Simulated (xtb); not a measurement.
# CH5GaS2 (SMILES [CH3][Ga]([SH])[SH]), run twice


Program for the calculation: xtb 6.7.1.

## (1) The system as given

CH5GaS2: 9 atoms, total charge 0, spin state singlet. As SMILES, `[CH3][Ga]([SH])[SH]`. The start is not the relaxed shape.

Bond lengths: C1–Ga2 2.184 Å, Ga2–S3 2.225 Å, Ga2–S4 2.176 Å, C1–H5 0.983 Å, C1–H6 1.090 Å, C1–H7 1.027 Å, S3–H8 1.298 Å, S4–H9 1.274 Å. Some angles: C1–Ga2–S3 121.7°, C1–Ga2–S4 118.8°, S3–Ga2–S4 118.5°, Ga2–C1–H5 101.3°, Ga2–C1–H6 102.6°, Ga2–C1–H7 111.9°, Ga2–S3–H8 89.5°, Ga2–S4–H9 91.2°, H5–C1–H6 105.9°, H5–C1–H7 116.1°.

## (2) Try one

Contents of coord:

```
$coord
     -0.093974000000      1.255474000000     -0.940758000000  c
      0.046789000000     -0.507710000000      0.262680000000  ga
      1.953404000000     -2.050980000000      0.315529000000  s
     -1.500229000000     -0.782132000000      1.719104000000  s
     -0.761865000000      1.023928000000     -1.754280000000  h
     -0.044273000000      2.046883000000     -0.319870000000  h
      0.937073000000      1.608412000000     -1.636321000000  h
      1.278282000000     -2.600927000000      0.987070000000  h
     -2.065044000000      0.250728000000      1.585784000000  h
$end
```

On the command line:

```
xtb coord --vea --iterations 80 --gfn 2 --json | tee out.txt
```

The log of the run:

```text
* xtb version 6.7.1
   ID    Z sym.   atoms
    1    6 c      1
    2   31 ga     2
    3   16 s      3, 4
    4    1 h      5-9

           -------------------------------------------------
          |                Calculation Setup                |
           -------------------------------------------------

          program call               : xtb coord --vea --iterations 80 --gfn 2 --json
          coordinate file            : coord
          omp threads                :                     1

           -------------------------------------------------
          |                 G F N 1 - x T B                 |
           -------------------------------------------------

[... 2 lines left out ...]
        zeta-weighting                 0.000000
[... 33 lines left out ...]
          :  -> SCF convergence          0.1000000E-05 Eh   :
          :  -> wf. convergence          0.2000000E-04 e    :
[... 12 lines left out ...]
   *** convergence criteria satisfied after 51 iterations ***
[... 28 lines left out ...]
         :: total energy              -8.125166891724 Eh    ::
[... 57 lines left out ...]
 ---------------------------------------------------------------------------
     #   Z sym  total        # sym  WBO       # sym  WBO       # sym  WBO
 ---------------------------------------------------------------------------
     1   6     ****** --     2      0.867     9      0.103
     2  31      3.005 --     4      1.543     3      1.260     1      0.867
                             8      0.202
     3  16      2.621 --     2      1.260     8      0.916     4      0.350
     4  16      2.849 --     2      1.543     9      0.998     3      0.350
     5   1     -7.149 --     7      0.576     6      0.517
     6   1     -9.104 --     7      0.771     5      0.517
     7   1     -3.376 --     6      0.771     5      0.576
     8   1      1.240 --     3      0.916     2      0.202
     9   1      1.240 --     4      0.998     1      0.103
 ---------------------------------------------------------------------------

Topologies differ in total number of bonds
Writing topology from bond orders to xtbtopo.mol

 dipole moment from electron density (au)
     X       Y       Z
  -0.5355   3.4249  -2.2299  total (Debye):   10.476

           -------------------------------------------------
          | TOTAL ENERGY               -7.981095752422 Eh   |
          | GRADIENT NORM              46.895383020127 Eh/α |
          | HOMO-LUMO GAP               0.762595934870 eV   |
           -------------------------------------------------

------------------------------------------------------------------------
------------------------------------------------------------------------
 total:
 * wall-time:     0 d,  0 h,  0 min,  0.029 sec
 *  cpu-time:     0 d,  0 h,  0 min,  0.029 sec
 * ratio c/w:     0.998 speedup
 SCF:
 * wall-time:     0 d,  0 h,  0 min,  0.024 sec
 *  cpu-time:     0 d,  0 h,  0 min,  0.024 sec
 * ratio c/w:     0.998 speedup
```

Standard error:

```text
normal termination of xtb
```

It took 0.038 s on 1 thread of Arm Neoverse V2, shared host.

## (3) Reading the log

The program ended normally, but the settings are unsound, so its numbers aren't properties of the molecule.

What is wrong: numbers in ångström are read as bohr, which shrinks the molecule to 0.53 of its size. As the program read them, the closest atoms are 0.53 Å apart, against 0.98 Å in the sound input.

## (4) Try two

Contents of in.coord:

```
$coord angs
     0.1102410     1.2367690    -1.0723640  C
     0.1193210    -0.5701270     0.1546530  Ga
     1.8655890    -1.9487870     0.1916550  S
    -1.4357040    -0.8255310     1.6547210  S
    -0.6135640     1.0363120    -1.7065120  H
    -0.2898040     1.9858560    -0.3886020  H
     1.0322660     1.4251730    -1.4839280  H
     1.3007230    -2.6215460     1.1471280  H
    -2.0296760     0.2299550     1.2586910  H
$end
```

On the command line:

```
xtb --vea --json -c 0 -- in.coord > xtb.out
```

The log of the run (excerpt; [...] marks lines left out):

```text
* xtb version 6.7.1
[...]
   *** convergence criteria satisfied after 10 iterations ***
[...]
     #   Z sym  total        # sym  WBO       # sym  WBO       # sym  WBO
 ---------------------------------------------------------------------------
     1   6      3.752 --     7      0.962     5      0.957     6      0.945
                             2      0.703
     2  31      3.262 --     4      1.149     3      1.122     1      0.703
     3  16      2.255 --     2      1.122     8      0.950
     4  16      2.277 --     2      1.149     9      0.954
[... 4 lines of this table left out ...]
     9   1      1.047 --     4      0.954
 ---------------------------------------------------------------------------
[...]
          | TOTAL ENERGY              -13.702900681432 Eh   |
          | GRADIENT NORM               0.176999091504 Eh/α |
          | HOMO-LUMO GAP               2.083538075996 eV   |
           -------------------------------------------------
[...]
```

Standard error:

```text
normal termination of xtb
```

Run time: 0.03 s. Hardware: 1 thread of Arm Neoverse V2, shared host.

## (5) Results

At GFN1-xTB:

| quantity | value |
| --- | --- |
| total energy | -13.57859 Eh |
| dispersion energy | -8.62 kJ/mol |
| vertical electron affinity (program's own) | -1.46 eV |

The first attempt's energy was +148.395 eV off this one.
